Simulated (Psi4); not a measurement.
**AlF3 (SMILES F[Al](F)F): B2PLYP/6-311+G(d,p) (density fitting for correlation)**

Aim: the energy change on altering one bond length of AlF3 at B2PLYP/6-311+G** (density fitting for correlation), from 2 runs. 

The calculation is run with Psi4 1.11.

**1. Starting point**

AlF3: 4 atoms, total charge 0, spin state singlet. SMILES: `F[Al](F)F`. The shape is that of a PBE0-D4/def2-TZVP optimisation.

Bond lengths: F1–Al2 1.629 Å, Al2–F3 1.629 Å, Al2–F4 1.629 Å. Angles: F1–Al2–F3 120.0°, F1–Al2–F4 120.0°, F3–Al2–F4 120.0°.

**2. A single-point energy at B2PLYP/6-311+G(d,p) (density fitting for correlation)**

Input file run.py:

```python
import numpy as np
from ase.calculators.psi4 import Psi4
from ase import Atoms

mol = Atoms(['F', 'Al', 'F', 'F'], positions=[
    [0.859410, -0.722590, 1.180170],
    [0.000000, -0.000010, 0.000000],
    [-1.440740, -0.612530, -0.450110],
    [0.581330, 1.335130, -0.730040],
])
calc = Psi4(atoms=mol, method='b2plyp', basis='6-311+G**', memory='2200MB', num_threads=1, charge=0, multiplicity=1, label='psi4-calc')
calc.psi4.set_options({'puream': True, 'e_convergence': 1e-09, 'd_convergence': 1e-08, 'scf_type': 'pk', 'dft_radial_points': 99, 'dft_spherical_points': 590, 'num_frozen_docc': 8})
mol.calc = calc

print(f'energy: {mol.get_potential_energy():.6f} eV')
```

The run is started by

```bash
$ python run.py
```

psi4-calc.dat:

```text
[...]
  Running in c1 symmetry.
[...]
  Nuclear repulsion =  159.600526153884999
[...]
  Multiplicity = 1
[...]
  Nalpha       = 20
  Nbeta        = 20
[...]
    Number of basis functions: 96
[...]
   @RKS iter   1:  -541.56563689310690   -9.21925e-01   8.14819e-03 DIIS/ADIIS
[...]
   @RKS iter  10:  -541.75011213787559   -2.50111e-12   1.17609e-09 DIIS
[...]
    Orbital Energies [Eh]
    ---------------------
    Doubly Occupied:
       1A    -57.136933     2A    -25.355073     3A    -25.355073
       4A    -25.355066     5A     -4.532662     6A     -2.991138
       7A     -2.988041     8A     -2.988041     9A     -1.359440
      10A     -1.346969    11A     -1.346968    12A     -0.615191
      13A     -0.573003    14A     -0.573002    15A     -0.550136
      16A     -0.539788    17A     -0.539787    18A     -0.530739
      19A     -0.530738    20A     -0.512912
[...]
  @RKS Final Energy:  -541.75011213787559
   => Energetics <=
    Nuclear Repulsion Energy =            159.6005261538849993
    One-Electron Energy =               -1074.0102429264229613
    Two-Electron Energy =                 396.7030735450730958
    DFT Exchange-Correlation Energy =     -24.0434689104107164
    Empirical Dispersion Energy =           0.0000000000000000
    VV10 Nonlocal Energy =                  0.0000000000000000
    Total Energy =                       -541.7501121378755897
[...]
 Multipole Moments:
 ------------------------------------------------------------------------------------
     Multipole            Electronic (a.u.)      Nuclear  (a.u.)        Total (a.u.)
 ------------------------------------------------------------------------------------
 L = 1.  Multiply by 2.5417464519 to convert [e a0] to [Debye]
 Dipole X            :         -0.0000002           -0.0000000           -0.0000002
 Dipole Y            :         -0.0000417           -0.0000037           -0.0000454
 Dipole Z            :         -0.0000212           -0.0000019           -0.0000231
 Magnitude           :                                                    0.0000509
[...]
```

On the terminal:

```text
energy: -14747.820669 eV
```

It took 20 s on 1 thread of Intel Xeon at 2.50GHz (Skylake/Cascade Lake), shared host; peak memory 0.83 GiB.

**3. The distorted shape, same level**

Input file input.in:

```
memory 2200 mb

molecule {
  0 1
  F      2.98528351    -0.78677802     2.65546961
  Al     1.36123398     0.57870028     0.42527153
  F     -2.72260402    -1.15751394    -0.85058463
  F      2.45978847     3.10174922    -0.95430413
  units bohr
  symmetry c1
}

set basis 6-311+G**
set reference rks
set puream true
set e_convergence 1e-09
set d_convergence 1e-08
set scf_type pk
set dft_radial_points 99
set dft_spherical_points 590
set num_frozen_docc 8

energy('b2plyp')
print_variables()
```

The run is started by

```bash
$ psi4 -i input.in -o input.out -n 1
```

input.out:

```text
[...]
  Running in c1 symmetry.
[...]
  Nuclear repulsion =  140.694585762327875
[...]
  Multiplicity = 1
[...]
  Nalpha       = 20
  Nbeta        = 20
[...]
    Number of basis functions: 96
[...]
   @RKS iter   1:  -541.38473145949763   -1.00400e+00   8.68843e-03 DIIS/ADIIS
[...]
   @RKS iter  11:  -541.62860703835372   -1.80762e-11   4.94257e-09 DIIS
[...]
    Orbital Energies [Eh]
    ---------------------
    Doubly Occupied:
       1A    -57.226047     2A    -25.396102     3A    -25.396097
       4A    -25.277983     5A     -4.612066     6A     -3.070940
       7A     -3.067654     8A     -3.066657     9A     -1.394089
      10A     -1.385605    11A     -1.215997    12A     -0.641701
      13A     -0.605333    14A     -0.583873    15A     -0.580986
      16A     -0.567526    17A     -0.559929    18A     -0.431255
      19A     -0.423427    20A     -0.423002
[...]
  @RKS Final Energy:  -541.62860703835372
   => Energetics <=
    Nuclear Repulsion Energy =            140.6945857623278755
    One-Electron Energy =               -1035.5974431900363015
    Two-Electron Energy =                 377.2403727628069419
    DFT Exchange-Correlation Energy =     -23.9661223734522082
    Empirical Dispersion Energy =           0.0000000000000000
    VV10 Nonlocal Energy =                  0.0000000000000000
    Total Energy =                       -541.6286070383537208
[...]
 Multipole Moments:
 ------------------------------------------------------------------------------------
     Multipole            Electronic (a.u.)      Nuclear  (a.u.)        Total (a.u.)
 ------------------------------------------------------------------------------------
 L = 1.  Multiply by 2.5417464519 to convert [e a0] to [Debye]
 Dipole X            :          1.0974113            0.0671954            1.1646067
 Dipole Y            :          0.4665185            0.0285639            0.4950824
 Dipole Z            :          0.3428292            0.0209911            0.3638203
 Magnitude           :                                                    1.3167310
[...]
```

It took 19 s on 1 thread of Intel Xeon at 2.50GHz (Skylake/Cascade Lake), shared host; peak memory 0.8 GiB.

**4. What came out**

At B2PLYP/6-311+G** (density fitting for correlation), 8 core orbitals frozen:

| quantity | value |
| --- | --- |
| first shape: total energy | -541.97242 Eh |
| first shape: HOMO energy (SCF part's orbitals) | -13.96 eV |
| first shape: LUMO energy (SCF part's orbitals) | -0.91 eV |
| first shape: HOMO–LUMO gap (SCF part's orbitals) | 13.04 eV |
| distorted shape: total energy | -541.86160 Eh |
| distorted shape: HOMO energy (SCF part's orbitals) | -11.51 eV |
| distorted shape: LUMO energy (SCF part's orbitals) | -2.98 eV |
| distorted shape: HOMO–LUMO gap (SCF part's orbitals) | 8.53 eV |
| energy change with the Al2–F3 bond stretched from 1.629 to 2.443 Å | 3.015 eV |

What this shows: With the Al2–F3 bond stretched from 1.629 to 2.443 Å the energy rises by 3.02 eV (70 kcal/mol). The first shape isn't relaxed at this level, so the change isn't measured from a minimum.
